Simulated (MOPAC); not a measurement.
**SnH3O2 (SMILES [OH][SnH][OH]): PM6**

Aim: the vertical ionisation energy of SnH3O2 at PM6, from 2 runs. 

Program for the calculation: MOPAC 23.2.5.

7 further runs of the same task are left out: 7 set aside as unsound or not needed.

## (1) The structure to begin with

SnH3O2: 6 atoms, total charge 0, spin state doublet. As SMILES, `[OH][SnH][OH]`. Geometry: optimised at PM6. This is one conformer, not always the lowest.

Bond lengths: O1–Sn2 1.996 Å, Sn2–O3 1.973 Å, O1–H4 0.925 Å, Sn2–H5 1.705 Å, O3–H6 0.940 Å. Angles: O1–Sn2–O3 102.2°, O1–Sn2–H5 111.2°, O3–Sn2–H5 108.6°, Sn2–O1–H4 123.0°, Sn2–O3–H6 119.9°.

## (2) Vibrational wavenumbers at PM6

job.mop reads:

```
PM6 FORCE DOUBLET THERMO AUX(PRECISION=9) THREADS=1


O     -1.239195 1    -0.762248 1    -0.335364 1
Sn     0.423924 1     0.300986 1    -0.629385 1
O      1.442417 1    -0.054391 1     1.022841 1
H     -2.030274 1    -0.595711 1    -0.785771 1
H      0.083425 1     1.969997 1    -0.711097 1
H      1.291081 1    -0.846698 1     1.506402 1
```

Started as:

```console
$ mopac job.mop
```

job.out:

```text
MOPAC v23.2.5
PM6 CALCULATION RESULTS
[...]
           Empirical Formula: H3 O2 Sn  =     6 atoms
      MOLECULAR POINT GROUP   :   C1
[...]
 DIPOLE           X         Y         Z       TOTAL
 POINT-CHG.     1.871    -4.042     0.653     4.502
 HYBRID        -1.184     0.940    -0.679     1.657
 SUM            0.686    -3.102    -0.026     3.177
          GRADIENT NORM =   0.03982
[...]
          ZERO POINT ENERGY      15.925 KCAL/MOL
[...]
 FREQUENCY           134.06         O 1 -- Sn2         +36.8% (226.7%)      1.6%
[...]
 FREQUENCY           176.36         O 1 -- H 4         +76.5% ( 99.8%)      0.5%
[...]
 FREQUENCY           856.35         O 3 -- H 6         +51.2% ( 96.9%)     12.0%
[...]
 FREQUENCY          2269.44         Sn2 -- H 5         +99.8% (100.0%)    100.0%
[...]
 FREQUENCY          2411.88         O 1 -- H 4         +98.8% ( 99.8%)     97.7%
[...]
 FREQUENCY          2449.36         O 3 -- H 6         +52.3% ( 99.7%)     97.8%
[...]
   TEMP. (K)   PARTITION FUNCTION   H.O.F.    ENTHALPY  HEAT CAPACITY ENTROPY
                                   KCAL/MOL   CAL/MOLE    CAL/K/MOL  CAL/K/MOL
 298.00  VIB.     0.8104D+01                  1828.0168    12.2461    10.2922
         ROT.     0.5507D+05                   888.2803     2.9808    24.6739
         INT.     0.4463D+06                  2716.2971    15.2269    34.9661
         TRA.     0.1842D+28                  1480.4672     4.9680    40.9973
         TOT.                      -54.777    4196.7643    20.1949    75.9634
 200.00  VIB.     0.2990D+01                   773.6393     8.9813     6.0450
         ROT.     0.3028D+05                   596.1613     2.9808    23.4852
[...]
           FORCE CONSTANT IN CARTESIAN COORDINATES (Millidynes/A)
    ATOM   CHEMICAL       X               Y               Z
   NUMBER   SYMBOL  FORCE CONSTANT  FORCE CONSTANT  FORCE CONSTANT
      1       O        2.558848        1.755499        0.335366
      2      Sn        2.484199        2.710001        2.649710
      3       O        1.423515        2.887806        0.587634
      4       H        1.638197        1.722006        0.256714
      5       H        0.507749        0.603935        2.170596
      6       H        1.236604        2.130270        0.476360
[...]
 * JOB ENDED NORMALLY *
[...]
```

It took 0.12 s on 1 thread of Intel Xeon 6975P-C (Granite Rapids), shared host.

## (3) The singlet cation: a single-point energy at PM6

input.mop reads:

```
DISP CHARGE=1 1SCF PM6 AUX(PRECISION=6) THREADS=1
H3O2Sn charge 1

O     -1.239195 1    -0.762248 1    -0.335364 1
Sn     0.423924 1     0.300986 1    -0.629385 1
O      1.442417 1    -0.054391 1     1.022841 1
H     -2.030274 1    -0.595711 1    -0.785771 1
H      0.083425 1     1.969997 1    -0.711097 1
H      1.291081 1    -0.846698 1     1.506402 1
```

Started as:

```console
$ mopac input.mop
```

input.out (excerpt; [...] marks lines left out):

```text
MOPAC v23.2.5
PM6 CALCULATION RESULTS
[...]
           Empirical Formula: H3 O2 Sn  =     6 atoms
      MOLECULAR POINT GROUP   :   C1
[...]
     SCF FIELD WAS ACHIEVED
[...]
                              SUM =        126.28401 KCAL/MOL = FINAL HEAT OF FORMATION
          TOTAL ENERGY            =       -688.93293 EV
          ELECTRONIC ENERGY       =      -1443.77792 EV
          CORE-CORE REPULSION     =        754.84499 EV
          COSMO AREA              =        102.79 SQUARE ANGSTROMS
          COSMO VOLUME            =         90.29 CUBIC ANGSTROMS
          IONIZATION POTENTIAL    =         16.762332 EV
          HOMO LUMO ENERGIES (EV) =        -16.762 -7.781
          NO. OF FILLED LEVELS    =          9
          MOLECULAR WEIGHT        =        153.7125         POINT GROUP:  C1
[...]
                             CARTESIAN COORDINATES
   1    O       -1.239195000    -0.762248000    -0.335364000
   2   Sn        0.423924000     0.300986000    -0.629385000
   3    O        1.442417000    -0.054391000     1.022841000
   4    H       -2.030274000    -0.595711000    -0.785771000
   5    H        0.083425000     1.969997000    -0.711097000
   6    H        1.291081000    -0.846698000     1.506402000
           Empirical Formula: H3 O2 Sn  =     6 atoms
      MOLECULAR POINT GROUP   :   C1
[...]
              NET ATOMIC CHARGES AND DIPOLE CONTRIBUTIONS
  ATOM NO.   TYPE          CHARGE      No. of ELECS.   s-Pop       p-Pop
    1          O          -0.762983        6.7630     1.77376     4.98922
    2         Sn           1.714708        2.2853     1.10058     1.18471
    3          O          -0.705271        6.7053     1.78694     4.91833
    4          H           0.354585        0.6454     0.64542
    5          H           0.040427        0.9596     0.95957
    6          H           0.358534        0.6415     0.64147
 DIPOLE           X         Y         Z       TOTAL
 POINT-CHG.     0.275     2.642    -4.311     5.064
 HYBRID         0.099    -1.527    -0.213     1.545
 SUM            0.374     1.115    -4.524     4.675
[...]
 * JOB ENDED NORMALLY *
[...]
```

Wall time 0.04 s (1 thread of Intel Xeon 6975P-C (Granite Rapids), shared host).

## (4) Summary of results

Level: PM6.

```
                                          quantity           value
                     run 2, PM6: heat of formation  -54.8 kcal/mol
            run 2, PM6: lowest harmonic wavenumber        134 cm⁻¹
           run 2, PM6: highest harmonic wavenumber       2449 cm⁻¹
                     run 2, PM6: zero-point energy     66.6 kJ/mol
                      singlet cation: total energy    -25.31782 Eh
                       singlet cation: HOMO energy       -16.76 eV
                       singlet cation: LUMO energy        -7.78 eV
                     singlet cation: HOMO–LUMO gap         8.98 eV
                 singlet cation: heat of formation  126.3 kcal/mol
vertical ionisation energy (to the singlet cation)        7.852 eV
```

Removing an electron at fixed nuclei costs 7.85 eV (758 kJ/mol). Only the singlet of the ionised species was computed; a triplet could lie lower. All 12 modes (run 2, PM6) are real, so the shape is a minimum at this level.
